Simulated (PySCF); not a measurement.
# C3H4O4: a tour of settings, part 2 of 2

PySCF 2.14.0. Atoms count from 0. Earlier steps stand in the parts before.

## Step 6: J couplings: revPBE/3-21G

What the job is given:

```
{"job": {"kind": "j", "xc": "revPBE", "basis": "3-21G", "scf": {"damp": 0.2}}, "charge": 0, "multiplicity": 1}
O      2.177435    -0.058929     1.721073
C      2.030196     0.472052     0.666606
O      1.047250     0.245015    -0.208605
C      0.040432    -0.669096     0.168431
O     -1.030201     0.014968     0.783781
C     -2.074218     0.341788     0.018895
O     -2.226329     0.068319    -1.129215
H      2.704373     1.227653     0.234504
H     -0.304851    -1.158849    -0.749215
H      0.433240    -1.378026     0.906210
H     -2.791903     0.897774     0.641412
```

Level: revPBE/3-21G indirect spin-spin coupling, non-relativistic, gas phase.

The log of the run:

```text
damping 0.20 in the first 6 cycles
final grid: 99944 points
cycle   1  E = -414.8730218666  dE =  1.296e+00  |g| = 1.233e+00  |ddm| = 3.523e+00
cycle   2  E = -414.1619589164  dE =  7.111e-01  |g| = 2.240e+00  |ddm| = 2.685e+00
cycle   3  E = -413.3804017043  dE =  7.816e-01  |g| = 3.028e+00  |ddm| = 3.761e+00
cycle   4  E = -407.5197675565  dE =  5.861e+00  |g| = 5.412e+00  |ddm| = 8.405e+00
cycle   5  E = -399.8402632574  dE =  7.680e+00  |g| = 8.057e+00  |ddm| = 1.345e+01
cycle   6  E = -354.8800390586  dE =  4.496e+01  |g| = 1.191e+01  |ddm| = 1.534e+01
cycle   7  E = -312.5877747976  dE =  4.229e+01  |g| = 8.937e+00  |ddm| = 1.865e+01
cycle   8  E = -356.7553081926  dE = -4.417e+01  |g| = 1.114e+01  |ddm| = 2.187e+01
cycle   9  E = -374.0920721247  dE = -1.734e+01  |g| = 9.951e+00  |ddm| = 9.658e+00
cycle  10  E = -375.4875031416  dE = -1.395e+00  |g| = 1.024e+01  |ddm| = 2.345e+00
cycle  11  E = -376.0115018787  dE = -5.240e-01  |g| = 1.019e+01  |ddm| = 3.157e-01
cycle  12  E = -396.7470791786  dE = -2.074e+01  |g| = 7.547e+00  |ddm| = 1.207e+01
cycle  13  E = -408.8520877517  dE = -1.211e+01  |g| = 5.128e+00  |ddm| = 7.365e+00
cycle  14  E = -412.8944089957  dE = -4.042e+00  |g| = 3.246e+00  |ddm| = 5.906e+00
cycle  15  E = -414.2193553401  dE = -1.325e+00  |g| = 2.019e+00  |ddm| = 3.616e+00
cycle  16  E = -414.9161431846  dE = -6.968e-01  |g| = 1.142e+00  |ddm| = 2.495e+00
cycle  17  E = -415.0344728772  dE = -1.183e-01  |g| = 8.062e-01  |ddm| = 1.323e+00
cycle  18  E = -415.1543349355  dE = -1.199e-01  |g| = 2.600e-01  |ddm| = 7.511e-01
cycle  19  E = -415.1653120474  dE = -1.098e-02  |g| = 8.688e-02  |ddm| = 2.371e-01
cycle  20  E = -415.1668959743  dE = -1.584e-03  |g| = 1.224e-02  |ddm| = 7.896e-02
cycle  21  E = -415.1669203088  dE = -2.433e-05  |g| = 6.635e-03  |ddm| = 1.377e-02
cycle  22  E = -415.1669280357  dE = -7.727e-06  |g| = 1.561e-03  |ddm| = 5.190e-03
cycle  23  E = -415.1669285156  dE = -4.799e-07  |g| = 2.960e-04  |ddm| = 1.305e-03
cycle  24  E = -415.1669285383  dE = -2.272e-08  |g| = 4.982e-05  |ddm| = 4.271e-04
cycle  25  E = -415.1669285389  dE = -5.448e-10  |g| = 1.862e-05  |ddm| = 6.713e-05
converged SCF energy = -415.1669285389

Indirect spin-spin couplings (Hz)
  i      j    bonds     total        FC       PSO       DSO        SD
  0 O    1 C    1     28.225    18.782     9.576    -0.133         -
  0 O    3 C    3     -1.630    -1.804     0.185    -0.011         -
  0 O    7 H    2     -2.795    -4.674     1.512     0.366         -
  0 O    8 H    4      0.204    -0.080     0.076     0.208         -
  0 O    9 H    4      0.324     0.270     0.284    -0.231         -
  1 C    2 O    1     34.972    30.677     4.481    -0.186         -
  1 C    3 C    2     -1.963    -1.844    -0.114    -0.005         -
  1 C    4 O    3      0.170     0.109     0.058     0.004         -
  1 C    7 H    1    149.373   148.111    -0.087     1.349         -
  1 C    8 H    3      5.003     5.398     0.090    -0.485         -
  1 C    9 H    3      3.176     3.479    -0.429     0.126         -
  2 O    3 C    1     23.506    22.795     0.893    -0.182         -
  2 O    5 C    3      0.151     0.084     0.061     0.007         -
  2 O    7 H    2    -35.793   -36.466     0.626     0.047         -
  2 O    8 H    2    -12.773   -12.681    -0.053    -0.038         -
  2 O    9 H    2     -1.964    -2.003     0.017     0.022         -
  3 C    4 O    1     23.341    22.629     0.894    -0.182         -
  3 C    5 C    2     -1.934    -1.818    -0.111    -0.006         -
  3 C    6 O    3     -1.732    -1.935     0.214    -0.011         -
  3 C    7 H    3      3.941     4.355     0.152    -0.566         -
  3 C    8 H    1    122.748   121.419     0.017     1.312         -
  3 C    9 H    1    123.037   121.710     0.016     1.311         -
  3 C   10 H    3      3.874     4.284     0.155    -0.566         -
  4 O    5 C    1     35.031    30.727     4.490    -0.186         -
  4 O    8 H    2     -1.966    -2.009     0.022     0.021         -
  4 O    9 H    2    -12.416   -12.323    -0.056    -0.037         -
  4 O   10 H    2    -35.829   -36.504     0.629     0.047         -
  5 C    6 O    1     28.224    18.805     9.551    -0.133         -
  5 C    8 H    3      3.307     3.618    -0.444     0.134         -
  5 C    9 H    3      4.699     5.085     0.086    -0.472         -
  5 C   10 H    1    149.606   148.344    -0.087     1.348         -
  6 O    8 H    4      0.378     0.331     0.286    -0.239         -
  6 O    9 H    4      0.188    -0.098     0.087     0.200         -
  6 O   10 H    2     -2.858    -4.728     1.503     0.367         -
  7 H    8 H    4     -1.634    -0.405     0.638    -1.867         -
  7 H    9 H    4     -2.505    -1.058     0.661    -2.107         -
  7 H   10 H    6     -0.744    -0.136     0.314    -0.921         -
  8 H    9 H    2     -8.033    -7.249     0.879    -1.663         -
  8 H   10 H    4     -2.516    -1.055     0.664    -2.125         -
  9 H   10 H    4     -1.665    -0.440     0.637    -1.862         -
```

Run time: 8.9 s. Hardware: 1 thread of Intel Xeon Platinum 8488C, shared host; peak memory 0.44 GiB.

The basis is not made for couplings: without tight functions at the nuclei these values are rough.

Key values: J(C1,H7) 149.5 Hz, J(C3,H8) 122.9 Hz, J(O2,H7) -35.8 Hz (means over like pairs).

## Step 7: Run by run: spin-spin couplings

Couplings (Hz), each a mean over the pairs like the one named, with basis size and wall time:

| run | C1–H7 | C3–H8 | O2–H7 | C1–O2 | O0–C1 | O2–C3 | H8–H9 | functions | time |
| --- | --- | --- | --- | --- | --- | --- | --- | --- | --- |
| PBE0/3-21G | 152.7 | 125.2 | -33.4 | 31.3 | 24.9 | 19.6 | -9.0 | 71 | 4.8 s |
| revPBE/3-21G | 149.5 | 122.9 | -35.8 | 35.0 | 28.2 | 23.4 | -8.0 | 71 | 8.9 s |

## Step 8: Outcome

What follows sums up all 2 parts.

| quantity | value |
| --- | --- |
| ¹³C shifts against TMS (PBE0/pcSseg-1, means over atoms taken as alike) | 164.9, 75.5 ppm |
| ¹H shifts against TMS (PBE0/pcSseg-1, means over atoms taken as alike) | 8.16, 6.43 ppm |
| ¹⁷O shifts against H2O (PBE0/pcSseg-1, means over atoms taken as alike) | 440.6, 238.4 ppm |
| surface potential, least and greatest | -1.38 V and 1.38 V |
| lowest singlet (PBE0/def2-SVPD) | 5.93 eV (209 nm), f = 0.001 |
| brightest single state of those computed | state 5, 7.91 eV, f = 0.093 |
| lowest triplet | 5.33 eV |
| largest coupling of the table (PBE0/3-21G) | ¹J(C,H) C1–H7, 152.7 Hz |
| range of J(C1,H7), mean over like pairs | 149.5 to 152.7 Hz |

In words: Single values in the summary come from the first run of each kind that ended normally (PBE0/pcSseg-1; PBE0/def2-SVPD; PBE0/3-21G), which need not be the best level. C1, C5 (mean) (ester carbonyl carbon) lies farthest downfield among carbon, at 164.9 ppm; it is a carbonyl in resonance with an O or N lone pair, the region of acids, esters and amides. At PBE0/pcSseg-1: The widest tensor belongs to O0, O6: span 711 ppm, with a paramagnetic part of -506 ppm. By nearest atom (PBE0/pcSseg-1), the HOMO sits on O0 42 %; O6 27 % and the LUMO on C1, C5 about 23 % each; O0, O6 about 15 % each. The lowest singlet, at 5.93 eV, is HOMO→LUMO 0.28, HOMO−1→LUMO 0.27 and is weak; of the 6 states computed, the strongest absorption comes from state 5 at 7.91 eV. The lowest triplet lies 0.61 eV below the lowest singlet (triplets in Tamm-Dancoff, singlets in full TDDFT). In the run at PBE0/3-21G, the largest coupling of the table is C1–H7 (mean over like pairs), 152.7 Hz, of which the Fermi-contact term gives 151.6 Hz. Couplings across rotatable bonds belong to this one conformer; where others are populated, the observed values are averages. The coupling C1–H7, as a mean over pairs of its kind, runs from 149.5 Hz (revPBE/3-21G) to 152.7 Hz (PBE0/3-21G). Couplings from bases without tight functions are rough.
